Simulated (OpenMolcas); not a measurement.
# SiHCl2O (SMILES [O][SiH](Cl)Cl): levels of theory compared

We compute a comparison of 3 runs (UHF/6-311+G**, UPBE/6-311+G**, ROMP2/6-311+G**) of SiHCl2O. 

The calculation is run with OpenMolcas 26.06.

3 further runs of the same task are left out: 3 that didn't finish.

## Step 1: Starting point

The species is SiHCl2O (5 atoms), meant as a doublet with charge 0. As SMILES, `[O][SiH](Cl)Cl`. The Si2–Cl3 distance was set to 3.043 Å, away from the relaxed value. At this shape a bond of the SMILES string is far longer than usual.

Bond lengths: O1–Si2 1.649 Å, Si2–Cl4 2.028 Å, Si2–H5 1.479 Å. Angles: O1–Si2–Cl4 111.9°, O1–Si2–H5 101.4°, Cl4–Si2–H5 111.6°. A long bond or contact: Si2–Cl3 3.043 Å.

## Step 2: A single-point energy at UHF/6-311+G(d,p) (run 1)

run.inp

```
&gateway
 baslib=$CurrDir
 coord
 5
 angstrom
 O        0.396095      -1.686285       1.494150
 Si       0.388295      -1.007285      -0.008050
 Cl      -0.523700       1.894600       0.060800
 Cl      -0.808105      -2.023385      -1.292750
 H        1.813195      -1.120385      -0.387250
 basis=6-311pGss
 group=NoSym

&seward

&scf
 uhf
 spin=2
 thresholds=1e-10 1e-07 1e-07 1e-05
 prorbitals=0
```

The basis set 6-311+G** is read from a file made from the Basis Set Exchange's data (not shown).

Started as:

```bash
export MOLCAS_MEM=1860
pymolcas run.inp > run.log
```

What it wrote:

```text
--- Start Module: gateway ---
[...]
--- Stop Module: gateway /rc=_RC_ALL_IS_WELL_ ---
--- Start Module: seward ---
[...]
      Basis functions          118
--- Stop Module: seward /rc=_RC_ALL_IS_WELL_ ---
[...]
--- Start Module: scf ---
[...]
       Convergence after  67 Iterations
[...]
::    Total SCF energy                              -1283.4028490134
[...]
      Total spin, S                                     0.7529942270
[...]
      Total electronic charge=   57.000000
      Total            charge=   -0.000000
[...]
      Dipole Moment (debye):
      Origin of the operator (angstrom)=   -0.2397   -0.5289   -0.1723
                   X=  1.2855E+00               Y= -3.2234E-01               Z= -1.0362E+00           Total=  1.6823E+00
      Quadrupole Moment (debye*angstrom):
[...]
--- Stop Module: scf /rc=_RC_ALL_IS_WELL_ ---
[...]
```

Run time: 1.7 min. Hardware: 1 thread of AMD EPYC 7R43 (Zen 3), shared host; peak memory 0.73 GiB.

## Step 3: The energy at UPBE/6-311+G(d,p) (run 2)

calc.inp

```
&GATEWAY
 BasLib=$CurrDir
 Coord
 5
 angstrom
 O        0.396095      -1.686285       1.494150
 Si       0.388295      -1.007285      -0.008050
 Cl      -0.523700       1.894600       0.060800
 Cl      -0.808105      -2.023385      -1.292750
 H        1.813195      -1.120385      -0.387250
 Basis=6-311pGss
 Group=NoSym

&SEWARD
 GridInput
 Grid=UltraFine
 End of Grid

&SCF
 UHF
 Spin=2
 KSDFT=PBE
 Thresholds=1e-10 1e-07 1e-07 1e-05
 PrOrbitals=1 1
```

The basis set 6-311+G** is read from a file made from the Basis Set Exchange's data (not shown).

Started as:

```bash
export MOLCAS_MEM=1860
pymolcas calc.inp > calc.log
```

What it wrote:

```text
--- Start Module: gateway ---
[...]
--- Stop Module: gateway /rc=_RC_ALL_IS_WELL_ ---
--- Start Module: seward ---
[...]
      Basis functions          118
--- Stop Module: seward /rc=_RC_ALL_IS_WELL_ ---
[...]
--- Start Module: scf ---
[...]
       Convergence after 179 Iterations
[...]
::    Total KS-DFT energy                           -1285.1413674054
[...]
      Total spin, S                                     0.5027673572
[...]
      Total electronic charge=   57.000000
      Total            charge=   -0.000000
[...]
      Dipole Moment (debye):
      Origin of the operator (angstrom)=   -0.2397   -0.5289   -0.1723
                   X=  1.1708E+00               Y= -1.3116E+00               Z= -2.2223E+00           Total=  2.8337E+00
      Quadrupole Moment (debye*angstrom):
[...]
--- Stop Module: scf /rc=_RC_ALL_IS_WELL_ ---
[...]
```

It took 9.8 min on 1 thread of AMD EPYC 7R43 (Zen 3), shared host; peak memory 0.74 GiB.

## Step 4: A single-point energy at ROMP2/6-311+G(d,p) (run 3)

run.inp

```
* Cl2HOSi ROMP2
&GATEWAY
BasLib
$CurrDir
Coord
5
angstrom
O        0.396095      -1.686285       1.494150
Si       0.388295      -1.007285      -0.008050
Cl      -0.523700       1.894600       0.060800
Cl      -0.808105      -2.023385      -1.292750
H        1.813195      -1.120385      -0.387250
Basis
6-311pGss
Group
NoSym
&SEWARD
&SCF
UHF
Spin
2
Thresholds
1e-10 1e-07 1e-07 1e-05
PrOrbitals
1
&RASSCF
FileOrb
$Project.UnaOrb
Spin
2
Nactel
1 0 0
Inactive
28
Ras2
1
OutOrbitals
Canonical
OrbListing
Few
&CASPT2
IPEA
0.0
Frozen
16
```

The basis set 6-311+G** is read from a file made from the Basis Set Exchange's data (not shown).

Started as:

```bash
export MOLCAS_MEM=1860
pymolcas run.inp > run.log
```

What it wrote:

```text
--- Start Module: gateway ---
[...]
--- Stop Module: gateway /rc=_RC_ALL_IS_WELL_ ---
[...]
      Basis functions          118
[...]
       Convergence after  67 Iterations
[...]
::    Total SCF energy                              -1283.4028490134
[...]
      Total spin, S                                     0.7529942270
[...]
--- Start Module: rasscf ---
[...]
      Number of active orbitals                  1
[...]
      Spin quantum number                      0.5
[...]
      Active orbitals                            1
[...]
      Number of CSFs                             1
[...]
      Number of root(s) required                 1
[...]
      Convergence after 30 iterations
[...]
      printout of CI-coefficients larger than  0.05 for root  1
      energy=   -1283.387923
      conf/sym  1     Coeff  Weight
             1  u   1.00000 1.00000
      Natural orbitals and occupation numbers for root  1
      sym 1:   1.000000
      ************************************************************************************************************************
      *                                                    Final results                                                     *
[...]
::    RASSCF root number  1 Total energy:  -1283.38792342
[...]
      Total electronic charge=   57.000000
      Total            charge=   -0.000000
[...]
      Dipole Moment (debye):
      Origin of the operator (angstrom)=   -0.2397   -0.5289   -0.1723
                   X=  2.2667E+00               Y= -5.0737E+00               Z= -1.1278E+00           Total=  5.6703E+00
      Quadrupole Moment (debye*angstrom):
[...]
--- Stop Module: rasscf /rc=_RC_ALL_IS_WELL_ ---
[...]
--- Start Module: caspt2 ---
[...]
 ###    WARNING: User changed nr of frozen orbitals.                         ###
 ###############################################################################
[...]
      E2 (Variational):          -0.5314625670
      Total energy:           -1283.9193859828
[...]
      Reference weight:           0.83822
[...]
::    CASPT2 Root  1     Total energy:  -1283.91938598
[...]
--- Stop Module: caspt2 /rc=_RC_ALL_IS_WELL_ ---
[...]
```

Run time: 2.7 min. Hardware: 1 thread of AMD EPYC 7R43 (Zen 3), shared host; peak memory 0.74 GiB.

## Step 5: The series

```
run            level  integration grid  frozen core orbitals   energy (Eh)  dipole moment (D)  HOMO energy (eV)  LUMO energy (eV)  wall time
  1    UHF/6-311+G**                 –                     –  -1283.402849               1.68            -11.05             -1.51    1.7 min
  2   UPBE/6-311+G**         UltraFine                     –  -1285.141367               2.83             -7.64             -7.61    9.8 min
  3  ROMP2/6-311+G**                 –                    16  -1283.919386                  –                 –                 –    2.7 min
```

## Step 6: Results

| quantity | value |
| --- | --- |
| run 3: total energy | -1283.91939 Eh |

Spin contamination of the reference: run 1 ⟨S²⟩ = 1.32. All runs together took 14 min, the longest 9.8 min.
